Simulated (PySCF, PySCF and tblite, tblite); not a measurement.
# C₅H₉BO₃: a path driven as a shift of bonds, and NMR exchange

Aim: the barrier and rate of a shift of bonds in C₅H₉BO₃ (`CB(C)[C@]1(C(=O)O)CO1`), and what it does to NMR lines.

Programs: PySCF 2.14.0 with density-fitted response routines of our own, and tblite 0.8.0. All values are computed, except where a source is named. Atoms count from 0 throughout.

## 1. The starting structure

18 atoms, charge 0, multiplicity 1; geometry from: force field or distance geometry start.

Bonds of the start (Å): B1–C2 1.58, B1–C3 1.60, C0–B1 1.58, C0–H10 1.11, C0–H11 1.10, C0–H9 1.12, C2–H12 1.12, C2–H13 1.11, C2–H14 1.11, C3–C4 1.49, C3–C7 1.49, C3–O8 1.41, C4–O5 1.26, C4–O6 1.40, C7–H16 1.11, C7–H17 1.11, C7–O8 1.40, O6–H15 1.00.

## 2. GFN2-xTB relaxation, start minimum

Job settings and geometry (Å):

```
{"job": {"xc": "GFN2-xTB", "basis": "xTB", "kind": "relax"}, "charge": 0, "multiplicity": 1}
C     -0.673900     1.556500    -1.206800
B     -0.733000     0.298000    -0.252500
C     -2.050100    -0.572300    -0.121100
C      0.587400    -0.170200     0.515400
C      1.654100    -0.922300    -0.201400
O      1.642900    -2.180800    -0.224700
O      2.638900    -0.218100    -0.905500
C      0.581700    -0.272100     2.006700
O      1.127500     0.836200     1.338800
H     -1.427100     2.309800    -0.858400
H     -0.932200     1.243500    -2.242700
H      0.326100     2.010700    -1.194100
H     -2.865000    -0.125600    -0.743300
H     -1.854400    -1.606200    -0.467600
H     -2.400000    -0.579300     0.934200
H      3.359300    -0.710800    -1.400600
H     -0.362400    -0.000400     2.532100
H      1.371600    -0.890300     2.479900
```

The run is started by

```
> OMP_NUM_THREADS=1 python ens_run.py task.json out
```

This one command runs the whole study; its stages follow in the order run.

Output:

```text
step      E/eV     max force
  0    -780.02953    4.599
  1    -780.24772    4.707
  2    -780.44488    0.910
  3    -780.51549    0.848
  4    -780.58262    0.496
  5    -780.59642    0.272
  6    -780.60934    0.289
  7    -780.61622    0.296
  8    -780.62184    0.165
  9    -780.62498    0.152
 10    -780.62753    0.142
 11    -780.62974    0.124
 12    -780.63188    0.123
 13    -780.63374    0.119
 14    -780.63566    0.136
 15    -780.63819    0.166
 16    -780.64144    0.187
 17    -780.64439    0.148
 18    -780.64615    0.086
 19    -780.64708    0.067
 20    -780.64786    0.093
 21    -780.64881    0.098
 22    -780.64998    0.090
 23    -780.65152    0.125
 24    -780.65372    0.129
 25    -780.65665    0.155
 26    -780.65974    0.156
 27    -780.66227    0.094
 28    -780.66386    0.110
 29    -780.66499    0.099
 30    -780.66600    0.094
 31    -780.66684    0.082
 32    -780.66757    0.061
 33    -780.66829    0.075
 34    -780.66890    0.087
 35    -780.66933    0.048
 36    -780.66955    0.040
 37    -780.66972    0.039
 38    -780.66991    0.050
 39    -780.67016    0.052
 40    -780.67039    0.047
 41    -780.67063    0.044
 42    -780.67091    0.051
 43    -780.67131    0.057
 44    -780.67183    0.061
 45    -780.67233    0.050
 46    -780.67272    0.046
 47    -780.67307    0.046
 48    -780.67346    0.045
 49    -780.67394    0.059
 50    -780.67439    0.047
 51    -780.67472    0.038
 52    -780.67497    0.043
 53    -780.67526    0.050
 54    -780.67565    0.070
 55    -780.67609    0.152
 56    -780.67681    0.091
 57    -780.67819    0.156
 58    -780.67986    0.190
 59    -780.68275    0.255
 60    -780.68694    0.242
 61    -780.68977    0.371
 62    -780.68910    0.422
 63    -780.69417    0.129
 64    -780.69497    0.143
 65    -780.69734    0.195
 66    -780.69929    0.137
 67    -780.70168    0.158
 68    -780.70205    0.317
 69    -780.70406    0.109
 70    -780.70508    0.079
 71    -780.70653    0.063
 72    -780.70973    0.093
 73    -780.71167    0.205
 74    -780.71389    0.146
 75    -780.71757    0.102
 76    -780.71872    0.290
 77    -780.72002    0.369
 78    -780.72227    0.105
 79    -780.72333    0.101
 80    -780.72483    0.142
 81    -780.72656    0.109
 82    -780.72766    0.103
 83    -780.72942    0.079
 84    -780.73128    0.090
 85    -780.73270    0.072
 86    -780.73372    0.094
 87    -780.73471    0.184
 88    -780.73627    0.086
 89    -780.73834    0.102
 90    -780.74028    0.116
 91    -780.74184    0.086
 92    -780.74307    0.071
 93    -780.74370    0.049
 94    -780.74415    0.043
 95    -780.74453    0.038
 96    -780.74481    0.031
 97    -780.74502    0.036
 98    -780.74530    0.045
 99    -780.74570    0.056
100    -780.74619    0.055
101    -780.74662    0.046
102    -780.74697    0.040
103    -780.74734    0.061
104    -780.74784    0.080
105    -780.74857    0.077
106    -780.74946    0.084
107    -780.75048    0.092
108    -780.75171    0.095
109    -780.75337    0.124
110    -780.75571    0.143
111    -780.75839    0.242
112    -780.75874    0.269
113    -780.76298    0.131
114    -780.76483    0.089
115    -780.76646    0.079
116    -780.76717    0.066
117    -780.76798    0.061
118    -780.76848    0.049
119    -780.76894    0.055
120    -780.76930    0.056
121    -780.76967    0.059
122    -780.77004    0.059
123    -780.77031    0.045
124    -780.77052    0.066
125    -780.77071    0.036
126    -780.77090    0.035
127    -780.77105    0.046
128    -780.77125    0.050
129    -780.77144    0.042
130    -780.77167    0.030
131    -780.77195    0.037
132    -780.77230    0.047
133    -780.77268    0.065
134    -780.77307    0.063
135    -780.77337    0.049
136    -780.77358    0.029
137    -780.77371    0.034
138    -780.77379    0.022
139    -780.77387    0.021
140    -780.77400    0.031
141    -780.77412    0.029
142    -780.77428    0.035
143    -780.77446    0.026
144    -780.77465    0.036
145    -780.77481    0.046
146    -780.77494    0.036
147    -780.77506    0.026
148    -780.77515    0.020
149    -780.77524    0.023
150    -780.77531    0.053
151    -780.77540    0.028
152    -780.77549    0.021
153    -780.77562    0.016
154    -780.77567    0.017
155    -780.77572    0.015
156    -780.77575    0.020
157    -780.77579    0.016
158    -780.77582    0.020
159    -780.77586    0.016
160    -780.77589    0.010
161    -780.77591    0.010
162    -780.77592    0.006
163    -780.77593    0.007
164    -780.77593    0.006
165    -780.77594    0.005
166    -780.77595    0.006
167    -780.77595    0.006
168    -780.77596    0.006
169    -780.77597    0.007
170    -780.77598    0.007
171    -780.77598    0.007
172    -780.77599    0.005
173    -780.77599    0.005
174    -780.77599    0.005
175    -780.77599    0.006
176    -780.77600    0.005
177    -780.77600    0.006
178    -780.77601    0.005
179    -780.77601    0.006
180    -780.77602    0.005
181    -780.77602    0.005
182    -780.77602    0.006
183    -780.77603    0.006
184    -780.77604    0.009
185    -780.77605    0.010
186    -780.77606    0.009
187    -780.77607    0.010
188    -780.77609    0.009
189    -780.77610    0.010
190    -780.77612    0.013
191    -780.77614    0.012
192    -780.77616    0.014
193    -780.77618    0.013
194    -780.77622    0.012
195    -780.77625    0.013
196    -780.77629    0.015
197    -780.77632    0.019
198    -780.77635    0.019
199    -780.77638    0.021
200    -780.77639    0.035
201    -780.77641    0.010
202    -780.77643    0.014
203    -780.77644    0.012
204    -780.77645    0.009
205    -780.77645    0.004
206    -780.77645    0.005
207    -780.77646    0.003
208    -780.77646    0.003
209    -780.77646    0.002
```

The energy fell by 0.747 eV, and the atoms moved 0.93 Å (root mean square).

## 3. Relaxed scan, to the middle

Job settings and geometry (Å):

```
{"job": {"xc": "GFN2-xTB", "basis": "xTB", "coordinate": [["d", [15, 6], 1], ["d", [15, 5], -1]], "kind": "drive"}, "charge": 0, "multiplicity": 1}
C     -1.075740     1.816683    -0.694535
B     -0.756565     0.320316    -0.349066
C     -1.799202    -0.832673    -0.533359
C      0.682111    -0.011838     0.236559
C      1.401979    -1.265412    -0.183639
O      0.873556    -2.232231    -0.671377
O      2.717622    -1.209090     0.036189
C      0.985006     0.431583     1.625368
O      1.553384     1.066161     0.543300
H     -2.102606     2.100321    -0.474481
H     -0.949481     1.952060    -1.769910
H     -0.403534     2.524896    -0.216171
H     -2.727685    -0.519067    -1.002538
H     -1.373189    -1.646896    -1.116634
H     -2.049061    -1.278493     0.429236
H      3.144149    -2.023169    -0.273613
H      0.222454     0.984281     2.165726
H      1.648044    -0.171115     2.237287
```

Output:

```text
point  coordinate     E/eV
  0     -1.196     -780.74687
  1     -1.048     -780.65959
  2     -0.899     -780.51419
  3     -0.748     -780.31089
  4     -0.592     -780.05243
  5     -0.422     -779.75121
  6     -0.225     -779.46256
  7     -0.002     -779.32583
```

The highest point is number 7, 32.8 kcal/mol above the first.

## 4. Relaxed scan, from the middle, back

Job settings and geometry (Å):

```
{"job": {"xc": "GFN2-xTB", "basis": "xTB", "coordinate": [["d", [15, 6], 1], ["d", [15, 5], -1]], "kind": "drive"}, "charge": 0, "multiplicity": 1}
C     -1.089314     1.802022    -0.693751
B     -0.710537     0.322704    -0.344468
C     -1.699275    -0.875799    -0.541307
C      0.729231     0.065215     0.274943
C      1.531219    -1.113677    -0.122552
O      1.073898    -2.124560    -0.738727
O      2.767268    -1.270462     0.101169
C      0.980345     0.505687     1.677747
O      1.531760     1.185285     0.616636
H     -2.129245     2.043424    -0.484523
H     -0.960066     1.936453    -1.769233
H     -0.450071     2.538999    -0.212997
H     -2.617893    -0.601931    -1.052559
H     -1.233202    -1.694686    -1.085787
H     -1.976810    -1.295888     0.425807
H      2.371172    -2.364890    -0.545114
H      0.171609     0.999801     2.206808
H      1.665984    -0.066886     2.293999
```

Output:

```text
point  coordinate     E/eV
  0     -0.212     -779.44895
  1     -0.397     -779.71103
  2     -0.559     -779.99439
  3     -0.706     -780.24532
  4     -0.847     -780.45136
  5     -0.985     -780.60637
  6     -1.123     -780.71179
  7     -1.261     -780.76622
```

## 5. Relaxed scan, from the middle, on

job is that of step 4.

Output:

```text
point  coordinate     E/eV
  0      0.204     -779.42681
  1      0.392     -779.67893
  2      0.554     -779.95610
  3      0.703     -780.20679
  4      0.844     -780.41050
  5      0.983     -780.56398
  6      1.121     -780.66532
  7      1.259     -780.71812
```

## 6. Nudged elastic band, leg 1

Job settings and geometry (Å):

```
{"job": {"xc": "GFN2-xTB", "basis": "xTB", "kind": "neb"}, "charge": 0, "multiplicity": 1}
C     -1.077687     1.818003    -0.698197
B     -0.759660     0.321724    -0.351108
C     -1.801788    -0.832094    -0.533084
C      0.677909    -0.012298     0.235964
C      1.396392    -1.267265    -0.182482
O      0.871482    -2.221839    -0.697179
O      2.706518    -1.227777     0.072185
C      0.977270     0.431738     1.625431
O      1.550939     1.063757     0.544685
H     -2.103922     2.102931    -0.476901
H     -0.953285     1.952407    -1.773896
H     -0.404119     2.526058    -0.221393
H     -2.742474    -0.514774    -0.974509
H     -1.383633    -1.629355    -1.145139
H     -2.025365    -1.302767     0.423951
H      3.132820    -2.041583    -0.238625
H      0.214090     0.986869     2.162463
H      1.636655    -0.172114     2.240012
```

Output:

```text
image   E - E0 / eV
  0       0.0000
  1       0.1199
  2       1.4524
  3       0.0703
  4       0.0422
  5       0.0219
  6       0.0144
```

The highest point is number 2, 33.5 kcal/mol above the first.

## 7. Saddle search, leg 1

Job settings and geometry (Å):

```
{"job": {"xc": "GFN2-xTB", "basis": "xTB", "kind": "saddle"}, "charge": 0, "multiplicity": 1}
C     -1.079488     1.806544    -0.699385
B     -0.707540     0.327088    -0.343021
C     -1.689339    -0.874691    -0.548112
C      0.727332     0.063346     0.286557
C      1.528823    -1.113547    -0.117080
O      1.057521    -2.155354    -0.671614
O      2.779208    -1.235020     0.028598
C      0.970364     0.500302     1.691052
O      1.532215     1.179333     0.634904
H     -2.120332     2.050933    -0.499360
H     -0.940864     1.942779    -1.773313
H     -0.443219     2.542709    -0.214046
H     -2.606394    -0.609301    -1.066628
H     -1.210396    -1.689179    -1.088278
H     -1.966825    -1.299524     0.416954
H      2.361194    -2.358334    -0.560337
H      0.159788     1.000067     2.212199
H      1.647953    -0.078149     2.310911
```

Output:

```text
step      E/eV     max force
  0    -779.32402   0.0421
  1    -779.32607   0.2406
  2    -779.32516   0.0724
  3    -779.32612   0.0738
  4    -779.32678   0.1482
  5    -779.32656   0.0213
  6    -779.32703   0.0253
  7    -779.32745   0.0410
  8    -779.32785   0.0500
  9    -779.32824   0.0490
 10    -779.32873   0.0600
 11    -779.32919   0.0561
 12    -779.32964   0.1046
 13    -779.32944   0.0375
 14    -779.32972   0.0457
 15    -779.32997   0.0576
 16    -779.33022   0.0448
 17    -779.33047   0.0546
 18    -779.33068   0.0213
 19    -779.33046   0.1741
 20    -779.33073   0.0050
 21    -779.33082   0.0198
 22    -779.33078   0.0071
 23    -779.33081   0.0042
 24    -779.33084   0.0081
 25    -779.33086   0.0051
 26    -779.33087   0.0010
lowest wavenumbers (cm-1): -1766.8 28.6 33.9 75.9 81.6 155.6
```

Point group C1; 1 imaginary mode, 1767i cm⁻¹, carried by H15. Steps downhill from it reached both ends.

## 8. DFT refinement, start: PBE0-D3(BJ)/def2-SVP

Job settings and geometry (Å):

```
{"job": {"xc": "PBE0", "basis": "def2-SVP", "kind": "refine"}, "charge": 0, "multiplicity": 1}
C     -1.075740     1.816683    -0.694535
B     -0.756565     0.320316    -0.349066
C     -1.799202    -0.832673    -0.533359
C      0.682111    -0.011838     0.236559
C      1.401979    -1.265412    -0.183639
O      0.873556    -2.232231    -0.671377
O      2.717622    -1.209090     0.036189
C      0.985006     0.431583     1.625368
O      1.553384     1.066161     0.543300
H     -2.102606     2.100321    -0.474481
H     -0.949481     1.952060    -1.769910
H     -0.403534     2.524896    -0.216171
H     -2.727685    -0.519067    -1.002538
H     -1.373189    -1.646896    -1.116634
H     -2.049061    -1.278493     0.429236
H      3.144149    -2.023169    -0.273613
H      0.222454     0.984281     2.165726
H      1.648044    -0.171115     2.237287
```

Output:

```text
step      E/eV     max force
  0    -12126.42457   0.6094
  1    -12126.48445   0.2284
  2    -12126.49436   0.1741
  3    -12126.49583   0.1349
  4    -12126.49679   0.1359
  5    -12126.49706   0.1315
  6    -12126.49770   0.0888
  7    -12126.49745   0.0577
  8    -12126.49804   0.0529
  9    -12126.49787   0.1821
 10    -12126.49819   0.0318
 11    -12126.49815   0.0728
 12    -12126.49816   0.0628
 13    -12126.49829   0.0382
 14    -12126.49836   0.0251
 15    -12126.49839   0.0235
 16    -12126.49843   0.0203
 17    -12126.49845   0.0199
 18    -12126.49843   0.0262
 19    -12126.49843   0.0365
 20    -12126.49847   0.0176
 21    -12126.49848   0.0176
 22    -12126.49823   0.0970
 23    -12126.49854   0.0169
 24    -12126.49856   0.0024
```

It took 8.4 min on 1 thread of Arm Neoverse V1, shared host; peak memory 0.69 GiB.

The energy fell by 0.074 eV, and the atoms moved 0.18 Å (root mean square).

**DFT refinement, saddle of leg 1: PBE0-D3(BJ)/def2-SVP**

Job settings and geometry (Å):

```
{"job": {"xc": "PBE0", "basis": "def2-SVP", "kind": "refine"}, "charge": 0, "multiplicity": 1}
C     -1.115986     1.806775    -0.662085
B     -0.707968     0.327993    -0.342256
C     -1.665263    -0.889319    -0.580357
C      0.729456     0.065769     0.275126
C      1.499962    -1.151735    -0.077067
O      1.123284    -2.031483    -0.909791
O      2.630257    -1.467529     0.398276
C      1.017026     0.578143     1.646511
O      1.578493     1.174761     0.542140
H     -2.146773     2.032401    -0.396661
H     -1.047692     1.954814    -1.741018
H     -0.464515     2.548518    -0.206593
H     -2.648130    -0.612827    -0.951234
H     -1.217893    -1.579971    -1.294184
H     -1.801462    -1.471799     0.330357
H      2.312083    -2.429769    -0.467864
H      0.237270     1.136141     2.155212
H      1.687854     0.009117     2.281488
```

Output:

```text
step      E/eV     max force
  0    -12124.98035   1.0928
  1    -12125.05171   0.4633
  2    -12125.06678   0.2373
  3    -12125.06814   0.5398
  4    -12125.07001   0.1363
  5    -12125.07219   0.2018
  6    -12125.07414   0.2313
  7    -12125.07598   0.1099
  8    -12125.07649   0.3287
  9    -12125.07677   0.0766
 10    -12125.07734   0.2083
 11    -12125.07725   0.0565
 12    -12125.07776   0.0351
 13    -12125.07830   0.0651
 14    -12125.07860   0.1098
 15    -12125.07831   0.2336
 16    -12125.07851   0.1187
 17    -12125.07877   0.0920
 18    -12125.07886   0.1041
 19    -12125.07898   0.1562
 20    -12125.07876   0.1388
 21    -12125.07905   0.0356
 22    -12125.07788   0.1681
 23    -12125.07915   0.0681
 24    -12125.07910   0.0215
```

Run time: 8.6 min. Hardware: 1 thread of Arm Neoverse V1, shared host; peak memory 0.8 GiB.

Why it failed: The run ended before it met its thresholds. Numbers from the part that failed are no properties of the molecule.

## 9. Shieldings, start: PBE0/pcSseg-1

Job settings and geometry (Å):

```
{"job": {"kind": "nmr", "xc": "PBE0", "basis": "pcSseg-1", "pop": false}, "charge": 0, "multiplicity": 1}
C     -1.075740     1.816683    -0.694535
B     -0.756565     0.320316    -0.349066
C     -1.799202    -0.832673    -0.533359
C      0.682111    -0.011838     0.236559
C      1.401979    -1.265412    -0.183639
O      0.873556    -2.232231    -0.671377
O      2.717622    -1.209090     0.036189
C      0.985006     0.431583     1.625368
O      1.553384     1.066161     0.543300
H     -2.102606     2.100321    -0.474481
H     -0.949481     1.952060    -1.769910
H     -0.403534     2.524896    -0.216171
H     -2.727685    -0.519067    -1.002538
H     -1.373189    -1.646896    -1.116634
H     -2.049061    -1.278493     0.429236
H      3.144149    -2.023169    -0.273613
H      0.222454     0.984281     2.165726
H      1.648044    -0.171115     2.237287
```

Output:

```text
coarse grid: 15360 points
cycle   1  E = -445.5991026325  dE =  1.526e+00  |g| = 1.088e+00  |ddm| = 3.793e+00
cycle   2  E = -445.2028228376  dE =  3.963e-01  |g| = 1.836e+00  |ddm| = 2.257e+00
cycle   3  E = -445.8085072904  dE = -6.057e-01  |g| = 3.030e-01  |ddm| = 1.607e+00
cycle   4  E = -445.8249570005  dE = -1.645e-02  |g| = 9.695e-02  |ddm| = 2.710e-01
cycle   5  E = -445.8263229879  dE = -1.366e-03  |g| = 3.522e-02  |ddm| = 7.843e-02
cycle   6  E = -445.8265698666  dE = -2.469e-04  |g| = 8.315e-03  |ddm| = 3.372e-02
cycle   7  E = -445.8265817306  dE = -1.186e-05  |g| = 2.832e-03  |ddm| = 7.935e-03
cycle   8  E = -445.8265831589  dE = -1.428e-06  |g| = 5.344e-04  |ddm| = 2.082e-03
final grid: 149224 points
cycle   9  E = -445.9071396832  dE = -3.178e-05  |g| = 1.475e-02  |ddm| = 2.831e-02
cycle  10  E = -445.9070788817  dE =  6.080e-05  |g| = 2.358e-02  |ddm| = 2.586e-02
cycle  11  E = -445.9071794448  dE = -1.006e-04  |g| = 2.736e-03  |ddm| = 1.707e-02
cycle  12  E = -445.9071808819  dE = -1.437e-06  |g| = 4.864e-04  |ddm| = 1.993e-03
cycle  13  E = -445.9071809175  dE = -3.563e-08  |g| = 2.055e-04  |ddm| = 4.917e-04
cycle  14  E = -445.9071809253  dE = -7.751e-09  |g| = 4.902e-05  |ddm| = 1.786e-04
cycle  15  E = -445.9071809257  dE = -3.942e-10  |g| = 1.370e-05  |ddm| = 4.583e-05
converged SCF energy = -445.9071809257

GIAO shielding tensors (ppm)
atom      isotropic    diamagn.    paramagn.     s11        s22        s33       span
  0 C      175.244     253.320     -78.075    152.394    182.449    190.890     38.496
  1 B       13.048     186.279    -173.231    -59.380    -15.149    113.672    173.053
  2 C      171.356     253.730     -82.374    148.263    180.866    184.939     36.675
  3 C      132.883     253.353    -120.470     76.742    127.909    193.997    117.255
  4 C        8.535     249.090    -240.555    -95.703     46.858     74.451    170.154
  5 O     -103.909     403.828    -507.737   -366.962   -220.210    275.445    642.407
  6 O      134.592     389.654    -255.062    -17.249    162.920    258.104    275.353
  7 C      136.667     252.995    -116.328     92.714    149.704    167.582     74.868
  8 O      281.460     397.314    -115.854    129.672    345.882    368.827    239.155
  9 H       30.832      30.107       0.725     26.961     29.023     36.511      9.549
 10 H       31.170      29.756       1.414     27.352     28.876     37.282      9.930
 11 H       30.472      31.793      -1.320     24.915     32.018     34.484      9.569
 12 H       30.498      30.458       0.041     26.436     29.489     35.570      9.134
 13 H       29.100      31.395      -2.295     23.464     29.186     34.651     11.187
 14 H       30.870      31.286      -0.415     26.794     29.732     36.085      9.291
 15 H       25.743      29.380      -3.637     19.949     22.634     34.646     14.697
 16 H       29.164      31.519      -2.355     24.065     27.292     36.135     12.070
 17 H       28.582      30.209      -1.627     23.393     26.897     35.457     12.063
```

Wall time 30 s (1 thread of Arm Neoverse V1, shared host); peak memory 0.9 GiB.

In short: HOMO -7.73 eV, LUMO -0.90 eV; dipole 1.34 D.

(Continued in part 2 of 2.)
